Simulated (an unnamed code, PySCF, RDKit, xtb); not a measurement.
**Isomers of C2H6FMoNO, a sample narrowed down**

Which of a sample of isomers of C2H6FMoNO is the most stable in the gas at 298.15 K, and what are its properties? The sample is small against all isomers, and the most stable one of this formula need not be in it. One structure proposed beforehand is put among the starts (marked given), to see whether the search confirms or beats it.

The funnel: GFN2-xTB relaxations, single points with a density functional, relaxations at PBE0-D4/def2-SVP, harmonic vibrations (at GFN2-xTB), and a last energy at a higher level. All values are calculated.

1 further run of the same task is left out (set aside as unsound or not needed).

## Step 1: Drawing up candidates

Isomers were drawn by moving bonds and hydrogen atoms under normal valences; this is a sample, not all of them. O–O, O–halogen and N–halogen bonds and N–N–N chains are not drawn. That gives 1 candidate.

```
label                     SMILES     spin
 c129  C[N]=[Mo]([CH3])(=[O])[F]  singlet
```

Candidates are built by distance geometry, with a force field where one applies, in up to four conformers (letters a to d). 5 more come from a given structure, shaken or with two atoms exchanged.

## Step 2: Cheap relaxation of all starts

All 9 starts are relaxed the same way. One of them, c600 (given structure shaken), in full:

File start.xyz:

```xyz
12
c600
C     -1.505935    -0.163681     1.513633
C      0.341380    -0.265412    -2.233094
F      1.452884     1.889610     0.325573
Mo    -0.404805     1.399738     0.050938
N     -0.415490     0.571282     1.870696
O     -1.135948     1.522855    -0.563935
H     -0.369187    -1.363827     1.796523
H     -0.888667    -0.928228     1.185532
H     -1.319489    -0.844481     2.537236
H      0.916080    -0.076978    -2.555611
H      0.400372    -1.132907    -1.745354
H      2.095263    -0.733640    -0.844483
```

The run is started by

```console
$ xtb start.xyz --gfn 2 --opt
```

The program printed, shortened:

```text
* xtb version 6.7.1
[...]
          :  # basis functions                  36          :
[...]
          :  # electrons                        38          :
[...]
          :  Hamiltonian                  GFN2-xTB          :
[...]
          :  net charge                          0          :
          :  unpaired electrons                  0          :
[...]
   *** convergence criteria satisfied after 26 iterations ***
[...]
   *** GEOMETRY OPTIMIZATION CONVERGED AFTER 71 ITERATIONS ***
[...]
   *** convergence criteria satisfied after 3 iterations ***
[...]
         ::                     SUMMARY                     ::
         :::::::::::::::::::::::::::::::::::::::::::::::::::::
         :: total energy             -21.148190892479 Eh    ::
         :: gradient norm              0.000978157019 Eh/a0 ::
         :: HOMO-LUMO gap              1.862011721836 eV    ::
         ::.................................................::
         :: SCC energy               -21.344113383020 Eh    ::
         :: -> isotropic ES            0.090354899268 Eh    ::
         :: -> anisotropic ES          0.002720524220 Eh    ::
         :: -> anisotropic XC          0.020473670677 Eh    ::
         :: -> dispersion             -0.008279969997 Eh    ::
         :: repulsion energy           0.195922490541 Eh    ::
         :: add. restraining           0.000000000000 Eh    ::
         :: total charge              -0.000000000000 e     ::
         :::::::::::::::::::::::::::::::::::::::::::::::::::::
[...]
        19        2.0000           -0.3690851             -10.0433 (HOMO)
        20                         -0.3006574              -8.1813 (LUMO)
[...]
          | TOTAL ENERGY              -21.148190892479 Eh   |
          | GRADIENT NORM               0.000978157019 Eh/α |
          | HOMO-LUMO GAP               1.862011721836 eV   |
           -------------------------------------------------
[...]
```

## Step 3: Distinct minima at GFN2-xTB

9 of the 9 relaxations converged; the search merged 4 into others by its test of bonds and energy. 5 distinct structures remain:

| label | start | SMILES after | spin | energy (kcal/mol) | note |
| --- | --- | --- | --- | --- | --- |
| c129b | drawn | C[N]=[Mo]([CH3])(=[O])[F] | singlet | 0.0 |  |
| c129a | given | C[N]=[Mo]([CH3])(=[O])[F] | singlet | 0.1 |  |
| c600 | altered | [CH3][Mo]1([O])([F])[CH][N]1.[H][H] ‡ | singlet | 35.9 | fell apart |
| c759 | altered | [CH3][N]1[O][Mo]1([CH3])[F] ‡ | singlet | 54.9 |  |
| c235 | altered | [CH3][Mo]([O])([F])[C][NH3] ‡ | singlet | 87.6 |  |

‡ marks the bonded skeleton alone, with all bonds drawn single: no Lewis structure was assigned that passes a check against the bond lengths.

## Step 4: Single points on the low minima

A choice of the minima (the low ones first, few conformers of a pattern, up to a cap) and the lowest that fell apart get a single point at r2SCAN-D4/def2-SVP on the tight-binding geometry, and one at HF/STO-3G for comparison. Some singlets are also tried as triplets at the same geometry (label ending in t). The first, c129a:

File input.yaml:

```yaml
crystal:
  periodic: [false, false, false]
  atoms:
    - {symbol: C, position_ang: [-0.942118, -0.831969, 1.864781]}
    - {symbol: C, position_ang: [0.948195, -0.128292, -1.758778]}
    - {symbol: F, position_ang: [1.460441, 2.227238, 0.145626]}
    - {symbol: Mo, position_ang: [0.066598, 1.172714, -0.299004]}
    - {symbol: "N", position_ang: [-0.283472, 0.016018, 0.948604]}
    - {symbol: O, position_ang: [-1.240200, 1.682162, -1.145030]}
    - {symbol: H, position_ang: [-0.232799, -1.496373, 2.369216]}
    - {symbol: H, position_ang: [-1.703636, -1.438213, 1.358361]}
    - {symbol: H, position_ang: [-1.437883, -0.224843, 2.631501]}
    - {symbol: H, position_ang: [1.142988, 0.453138, -2.671525]}
    - {symbol: H, position_ang: [0.383042, -1.016559, -2.055435]}
    - {symbol: H, position_ang: [1.915744, -0.470320, -1.354416]}
basis:
  gaussian: {orbitals: def2-SVP}
hamiltonian: {xc: r2scan, dispersion: d4}
scf: {lower_state_search: "off"}
output: {orbitals: {seedname: orbitals}}
```

The run is started by

```console
$ dft run input.yaml --threads 2 --pin off --max-ram 6090MiB --events-out events.jsonl --progress --plain --runs-dir runs
```

The program printed, shortened:

```text
Warning: RAYON_NUM_THREADS=2 ignored (pool sized by the plan → 2); use --threads N
Functional definition: r2SCAN
  name "r2SCAN"
[...]
1430 factors; their error is unknown
[...]
mean field -10274.85859270 eV, -377.5940887325 hartree, gradient 2.7e-6 eV, S^2 0.000000; 0 other end points of the search recorded, 0 dependent functions left out
reference -10274.85861755 eV, -377.5940896456 hartree; 28, 28 occupied and 103, 103 virtual orbitals, 1430 factors
Total energy: -10274.93005011 eV, -377.5967147439 hartree
Checks for a lower state left out: stability, starts, cluster_reference, orbital_swaps, neighbouring_geometries, increment
```

It took 3.6 s on 2 threads of Arm Neoverse V1, shared host; peak memory 0.17 GiB.

Relative energies in kcal/mol, each column from its lowest structure that stays in one piece:

| label | SMILES | spin | GFN2-xTB | HF/STO-3G | r2SCAN-D4/def2-SVP |
| --- | --- | --- | --- | --- | --- |
| c129b | C[N]=[Mo]([CH3])(=[O])[F] | singlet | 0.0 | 0.0 | 0.0 |
| c129a | C[N]=[Mo]([CH3])(=[O])[F] | singlet | 0.1 | 0.2 | 0.3 |
| c600 | [CH3][Mo]1([O])([F])[CH][N]1.[H][H] ‡ | singlet | 35.9 | 54.8 | 45.5 |
| c129bt | C[N]=[Mo]([CH3])(=[O])[F] | triplet | – | – | 66.8 |
| c235 | [CH3][Mo]([O])([F])[C][NH3] ‡ | singlet | 87.6 | 129.4 | 69.8 |
| c759 | [CH3][N]1[O][Mo]1([CH3])[F] ‡ | singlet | 54.9 | 94.2 | 107.2 |
| c235t | [CH3][Mo]([O])([F])[C][NH3] ‡ | triplet | – | – | 118.4 |

‡ marks the bonded skeleton alone, with all bonds drawn single: no Lewis structure was assigned that passes a check against the bond lengths.

## Step 5: Relaxing the best candidates

3 candidates are relaxed at PBE0-D4/def2-SVP (chosen among the lowest in one piece, with other spins of them). The first, c129a:

File input.yaml:

```yaml
crystal:
  periodic: [false, false, false]
  atoms:
    - symbol: C
      position_ang: [-0.942118, -0.831969, 1.864781]
    - symbol: C
      position_ang: [0.948195, -0.128292, -1.758778]
    - symbol: F
      position_ang: [1.460441, 2.227238, 0.145626]
    - symbol: Mo
      position_ang: [0.066598, 1.172714, -0.299004]
    - symbol: N
      position_ang: [-0.283472, 0.016018, 0.948604]
    - symbol: O
      position_ang: [-1.240200, 1.682162, -1.145030]
    - symbol: H
      position_ang: [-0.232799, -1.496373, 2.369216]
    - symbol: H
      position_ang: [-1.703636, -1.438213, 1.358361]
    - symbol: H
      position_ang: [-1.437883, -0.224843, 2.631501]
    - symbol: H
      position_ang: [1.142988, 0.453138, -2.671525]
    - symbol: H
      position_ang: [0.383042, -1.016559, -2.055435]
    - symbol: H
      position_ang: [1.915744, -0.470320, -1.354416]
basis:
  gaussian: {orbitals: def2-SVP}
hamiltonian: {xc: {name: PBE0}, dispersion: d4}
scf: {lower_state_search: "off"}
relax: {f_tol: 0.006}
```

The run is started by

```console
$ dft run input.yaml --threads 2 --pin off --max-ram 6090MiB --events-out events.jsonl --progress --plain --runs-dir runs
```

The program printed, shortened:

```text
Warning: RAYON_NUM_THREADS=2 ignored (pool sized by the plan → 2); use --threads N
[...]
Functional definition: PBE0
  name "PBE0"
[...]
1467 factors; integrals over basis functions are off by at most 3.1e-4 eV
[...]
mean field -10268.19555363 eV, -377.3492265632 hartree, gradient 4.0e-6 eV, S^2 0.000000; 0 other end points of the search recorded, 0 dependent functions left out
[...]
Atom 8 at    -0.843650    -0.396352     2.881583 Å, force    -0.000159    -0.000394    -0.001199 eV/Å
Atom 9 at     1.249891     0.413474    -2.681515 Å, force    -0.000042     0.000016     0.000061 eV/Å
Atom 10 at     0.524329    -1.076351    -1.996041 Å, force    -0.000094    -0.000058     0.000027 eV/Å
Atom 11 at     2.065318    -0.459230    -1.328416 Å, force     0.000132    -0.000089    -0.000284 eV/Å
Dipole moment:     0.077837    -0.521687     0.186531 e Å
Checks for a lower state left out: stability, starts, cluster_reference, orbital_swaps, neighbouring_geometries, increment
```

It took 97 s on 2 threads of Arm Neoverse V1, shared host; peak memory 0.32 GiB.

Energy change by step (eV): 0.0000, -0.2398, -0.3021, -0.3121, -0.3150, -0.3228, -0.3259, -0.2990, -0.3294, -0.3308, -0.3331, -0.3368, -0.3283, -0.3371, -0.3380, -0.3400, -0.3404, -0.3407, -0.3409, -0.3409, -0.3409, -0.3409.

After the run. Bond lengths: C2–Mo4 2.102 Å, F3–Mo4 1.864 Å, C1–N5 1.417 Å, Mo4–N5 1.716 Å, Mo4–O6 1.674 Å, C1–H7 1.103 Å, C1–H8 1.105 Å, C1–H9 1.103 Å, C2–H10 1.103 Å, C2–H11 1.100 Å, C2–H12 1.102 Å. Some angles: C2–Mo4–F3 111.7°, C2–Mo4–N5 102.6°, C2–Mo4–O6 106.0°, F3–Mo4–N5 111.6°, F3–Mo4–O6 116.6°, N5–Mo4–O6 107.3°, C1–N5–Mo4 152.9°, Mo4–C2–H10 108.6°, Mo4–C2–H11 112.0°, Mo4–C2–H12 108.8°.

## Step 6: Ranking at PBE0-D4/def2-SVP

| label | spin | r2SCAN-D4/def2-SVP (kcal/mol) | PBE0-D4/def2-SVP, relaxed (kcal/mol) | time | note |
| --- | --- | --- | --- | --- | --- |
| c129a | singlet | 0.3 | 0.0 | 97 s |  |
| c129b | singlet | 0.0 | 0.0 | 50 s | same minimum as c129a |
| c129bt | triplet | 66.8 | 50.2 | 4.6 min |  |

c129a: Bond lengths: C2–Mo4 2.102 Å, F3–Mo4 1.864 Å, C1–N5 1.417 Å, Mo4–N5 1.716 Å, Mo4–O6 1.674 Å, C1–H7 1.103 Å, C1–H8 1.105 Å, C1–H9 1.103 Å, C2–H10 1.103 Å, C2–H11 1.100 Å, C2–H12 1.102 Å. Some angles: C2–Mo4–F3 111.7°, C2–Mo4–N5 102.6°, C2–Mo4–O6 106.0°, F3–Mo4–N5 111.6°, F3–Mo4–O6 116.6°, N5–Mo4–O6 107.3°, C1–N5–Mo4 152.9°, Mo4–C2–H10 108.6°, Mo4–C2–H11 112.0°, Mo4–C2–H12 108.8°.

c129b: Bond lengths: C2–Mo4 2.102 Å, F3–Mo4 1.864 Å, C1–N5 1.417 Å, Mo4–N5 1.716 Å, Mo4–O6 1.674 Å, C1–H7 1.103 Å, C1–H8 1.105 Å, C1–H9 1.103 Å, C2–H10 1.102 Å, C2–H11 1.103 Å, C2–H12 1.100 Å. Some angles: C2–Mo4–F3 111.8°, C2–Mo4–N5 102.6°, C2–Mo4–O6 105.9°, F3–Mo4–N5 111.6°, F3–Mo4–O6 116.6°, N5–Mo4–O6 107.3°, C1–N5–Mo4 152.8°, Mo4–C2–H10 108.8°, Mo4–C2–H11 108.6°, Mo4–C2–H12 111.9°.

c129bt: Bond lengths: C2–Mo4 2.101 Å, F3–Mo4 1.879 Å, C1–N5 1.402 Å, Mo4–N5 1.928 Å, Mo4–O6 1.661 Å, C1–H7 1.108 Å, C1–H8 1.111 Å, C1–H9 1.105 Å, C2–H10 1.105 Å, C2–H11 1.102 Å, C2–H12 1.101 Å. Some angles: C2–Mo4–F3 100.7°, C2–Mo4–N5 96.2°, C2–Mo4–O6 102.1°, F3–Mo4–N5 111.0°, F3–Mo4–O6 128.0°, N5–Mo4–O6 112.2°, C1–N5–Mo4 143.0°, Mo4–C2–H10 106.1°, Mo4–C2–H11 111.5°, Mo4–C2–H12 112.5°.

## Step 7: Harmonic analysis of the finalists

The lowest few go on as finalists. In this search the thermal terms come from GFN2-xTB at its own nearest minimum. The first, c129a:

File start.xyz:

```xyz
12
c129a
C     -0.957252    -0.762660     1.847257
C      1.092607    -0.165768    -1.755936
F      1.099084     2.537237     0.110998
Mo     0.083653     1.049313    -0.369156
N     -0.147658    -0.011826     0.959366
O     -1.423131     1.352196    -1.032830
H     -0.641520    -1.819870     1.832705
H     -2.024770    -0.715461     1.565885
H     -0.843650    -0.396352     2.881583
H      1.249891     0.413474    -2.681515
H      0.524329    -1.076351    -1.996041
H      2.065318    -0.459230    -1.328416
```

The run is started by

```console
$ xtb start.xyz --gfn 2 --ohess tight
```

The program printed, shortened:

```text
[...]
         ::                     SUMMARY                     ::
         :::::::::::::::::::::::::::::::::::::::::::::::::::::
         :: total energy             -21.205354985576 Eh    ::
         :: gradient norm              0.000035284896 Eh/a0 ::
         :: HOMO-LUMO gap              2.338583961842 eV    ::
         ::.................................................::
         :: SCC energy               -21.381900920497 Eh    ::
         :: -> isotropic ES            0.096291720835 Eh    ::
         :: -> anisotropic ES          0.003784104165 Eh    ::
         :: -> anisotropic XC          0.012794491455 Eh    ::
         :: -> dispersion             -0.007470730346 Eh    ::
         :: repulsion energy           0.176545934920 Eh    ::
         :: add. restraining           0.000000000000 Eh    ::
         :: total charge              -0.000000000000 e     ::
         :::::::::::::::::::::::::::::::::::::::::::::::::::::
[...]
          | TOTAL ENERGY              -21.205354985577 Eh   |
          | TOTAL ENTHALPY            -21.115879667742 Eh   |
          | TOTAL FREE ENERGY         -21.161778653237 Eh   |
          | GRADIENT NORM               0.000035291371 Eh/α |
[...]
```

## Step 8: Zero-point energy and free-energy terms

As xtb prints them, at 298.15 K, with its own treatment of low modes:

```
 label                     SMILES     spin  lowest mode (cm⁻¹)  zero-point (kcal/mol)  G − E (kcal/mol)
 c129a  C[N]=[Mo]([CH3])(=[O])[F]  singlet                  48                   49.6              27.3
c129bt  C[N]=[Mo]([CH3])(=[O])[F]  triplet                  67                   48.3              26.0
```

## Step 9: Last filter: a higher level

Single points at CCSD(T)/def2-SVP + MP2/def2-TZVPP - MP2/def2-SVP on the refined geometries decide the order.

c129a, CCSD(T)/def2-SVP:

File input.yaml:

```yaml
basis:
  gaussian:
    orbitals: def2-SVP
crystal:
  periodic: [false, false, false]
  atoms:
    - {symbol: C, position_ang: [-0.957252, -0.762660, 1.847257]}
    - {symbol: C, position_ang: [1.092607, -0.165768, -1.755936]}
    - {symbol: F, position_ang: [1.099084, 2.537237, 0.110998]}
    - {symbol: Mo, position_ang: [0.083653, 1.049313, -0.369156]}
    - {symbol: N, position_ang: [-0.147658, -0.011826, 0.959366]}
    - {symbol: O, position_ang: [-1.423131, 1.352196, -1.032830]}
    - {symbol: H, position_ang: [-0.641520, -1.819870, 1.832705]}
    - {symbol: H, position_ang: [-2.024770, -0.715461, 1.565885]}
    - {symbol: H, position_ang: [-0.843650, -0.396352, 2.881583]}
    - {symbol: H, position_ang: [1.249891, 0.413474, -2.681515]}
    - {symbol: H, position_ang: [0.524329, -1.076351, -1.996041]}
    - {symbol: H, position_ang: [2.065318, -0.459230, -1.328416]}
correlation:
  method: ccsd_t
  frozen_orbitals: {Mo: 0, C: 1, H: 0, O: 1, F: 1, "N": 1}
```

The run is started by

```console
$ dft run input.yaml --threads 2 --pin off --max-ram 6090MiB --events-out events.jsonl --progress --plain --runs-dir runs
```

The program printed, shortened:

```text
Warning: RAYON_NUM_THREADS=2 ignored (pool sized by the plan → 2); use --threads N
Functional definition: HF
  name "HF"
[...]
1331 factors; integrals over basis functions are off by at most 1.5e-3 eV
[...]
mean field -10211.53261603 eV, -375.2669020137 hartree, gradient 2.1e-6 eV, S^2 0.000000; 0 other end points of the search recorded, 0 dependent functions left out; unrestricted orbitals would lower it
[...]
5 core orbitals not correlated: weight in the atoms' cores, before any rotation towards them, 1.000 or more for the frozen orbitals, at most 0.000 for the correlated occupied ones
reference -10211.53261603 eV, -375.2669020137 hartree; 23, 23 occupied and 103, 103 virtual orbitals, 1331 factors
second order -35.32549058 eV of doubles, -0.00000000 eV of singles
cycle   1  -31.79375465 eV  change     3.5e0 eV  update   3.1e-1
[...]
cycle  14  -34.17460044 eV  change    4.9e-5 eV  update   1.1e-5
perturbative correction -1.68427371 eV, -0.0618959172 hartree
Total energy: -10247.39149018 eV, -376.5846913327 hartree
```

It took 69 s on 2 threads of Arm Neoverse V1, shared host; peak memory 1.1 GiB.

## Step 10: c129a at MP2/def2-TZVPP

input.yaml, as its differences from that of step 9:

```diff
@@ -1,4 +1 @@
-basis:
-  gaussian:
-    orbitals: def2-SVP
 crystal:
@@ -10,3 +7,3 @@
     - {symbol: Mo, position_ang: [0.083653, 1.049313, -0.369156]}
-    - {symbol: N, position_ang: [-0.147658, -0.011826, 0.959366]}
+    - {symbol: "N", position_ang: [-0.147658, -0.011826, 0.959366]}
     - {symbol: O, position_ang: [-1.423131, 1.352196, -1.032830]}
@@ -18,4 +15,4 @@
     - {symbol: H, position_ang: [2.065318, -0.459230, -1.328416]}
-correlation:
-  method: ccsd_t
-  frozen_orbitals: {Mo: 0, C: 1, H: 0, O: 1, F: 1, "N": 1}
+basis:
+  gaussian: {orbitals: def2-TZVPP}
+correlation: {method: mp2, frozen_orbitals: {Mo: 0, C: 1, H: 0, O: 1, F: 1, "N": 1}}
```

The run is started by

```console
$ dft run input.yaml --threads 2 --pin off --max-ram 6090MiB --events-out events.jsonl --progress --plain --runs-dir runs
```

The program printed, shortened:

```text
Warning: RAYON_NUM_THREADS=2 ignored (pool sized by the plan → 2); use --threads N
[... 2 set-up lines as earlier in the session ...]
[...]
1838 factors; integrals over basis functions are off by at most 1.2e-3 eV
[...]
mean field -10222.64469401 eV, -375.6752633474 hartree, gradient 2.9e-6 eV, S^2 0.000000; 0 other end points of the search recorded, 0 dependent functions left out; unrestricted orbitals would lower it
5 core orbitals not correlated: weight in the atoms' cores, before any rotation towards them, 1.000 or more for the frozen orbitals, at most 0.000 for the correlated occupied ones
reference -10222.64469401 eV, -375.6752633474 hartree; 23, 23 occupied and 267, 267 virtual orbitals, 1838 factors
second order -45.58820952 eV of doubles, -0.00000000 eV of singles
Total energy: -10268.23290353 eV, -377.3505991465 hartree
```

It took 14 s on 2 threads of Arm Neoverse V1, shared host; peak memory 0.86 GiB.

## Step 11: c129bt at CCSD(T)/def2-SVP

File input.yaml:

```yaml
crystal:
  periodic: [false, false, false]
  atoms:
    - {symbol: C, position_ang: [-0.284719, 0.466801, 0.650657]}
    - {symbol: C, position_ang: [2.619125, -0.059897, 2.540225]}
    - {symbol: F, position_ang: [3.904565, 0.031012, -0.242803]}
    - {symbol: Mo, position_ang: [2.804276, 1.126122, 0.815990]}
    - {symbol: "N", position_ang: [0.960128, 0.986776, 0.269865]}
    - {symbol: O, position_ang: [3.158374, 2.617968, 1.454765]}
    - {symbol: H, position_ang: [-0.218780, -0.336046, 1.411851]}
    - {symbol: H, position_ang: [-0.861238, 1.290101, 1.125187]}
    - {symbol: H, position_ang: [-0.880878, 0.120176, -0.212703]}
    - {symbol: H, position_ang: [2.351087, -1.072027, 2.187725]}
    - {symbol: H, position_ang: [3.571893, -0.123115, 3.090532]}
    - {symbol: H, position_ang: [1.829196, 0.301329, 3.216515]}
basis:
  gaussian:
    orbitals: def2-SVP
magnetization:
  spin_polarized: true
  initial_magnetization: 2
correlation:
  method: ccsd_t
  frozen_orbitals: {Mo: 0, C: 1, H: 0, O: 1, F: 1, "N": 1}
scf:
  omitted_lower_state_checks: [cluster_reference]
```

The run is started by

```console
$ dft run input.yaml --threads 2 --pin off --max-ram 6090MiB --events-out events.jsonl --progress --plain --runs-dir runs
```

The program printed, shortened:

```text
Warning: RAYON_NUM_THREADS=2 ignored (pool sized by the plan → 2); use --threads N
[... 2 set-up lines as earlier in the session ...]
[...]
1330 factors; integrals over basis functions are off by at most 1.4e-3 eV
[...]
mean field -10211.01801354 eV, -375.2479907210 hartree, gradient 2.7e-6 eV, S^2 2.054837; 10 other end points of the search recorded, 0 dependent functions left out
5 core orbitals not correlated: weight in the atoms' cores, before any rotation towards them, 1.000 or more for the frozen orbitals, at most 0.000 for the correlated occupied ones
reference -10211.01801354 eV, -375.2479907210 hartree; 24, 22 occupied and 102, 104 virtual orbitals, 1330 factors
second order -32.39904870 eV of doubles, -0.00000000 eV of singles
cycle   1  -30.60247989 eV  change     1.8e0 eV  update   2.7e-1
[...]
cycle  16  -32.51207826 eV  change    2.5e-5 eV  update   4.0e-5
perturbative correction -1.42078412 eV, -0.0522128533 hartree
Total energy: -10244.95087592 eV, -376.4950004130 hartree
Checks for a lower state left out: cluster_reference
```

Wall time 5.8 min (2 threads of Arm Neoverse V1, shared host); peak memory 2.9 GiB.

For c129a the log finds that unrestricted Hartree-Fock orbitals lie lower, a sign to watch the closed-shell reference there.

(Continued in part 2 of 2.)
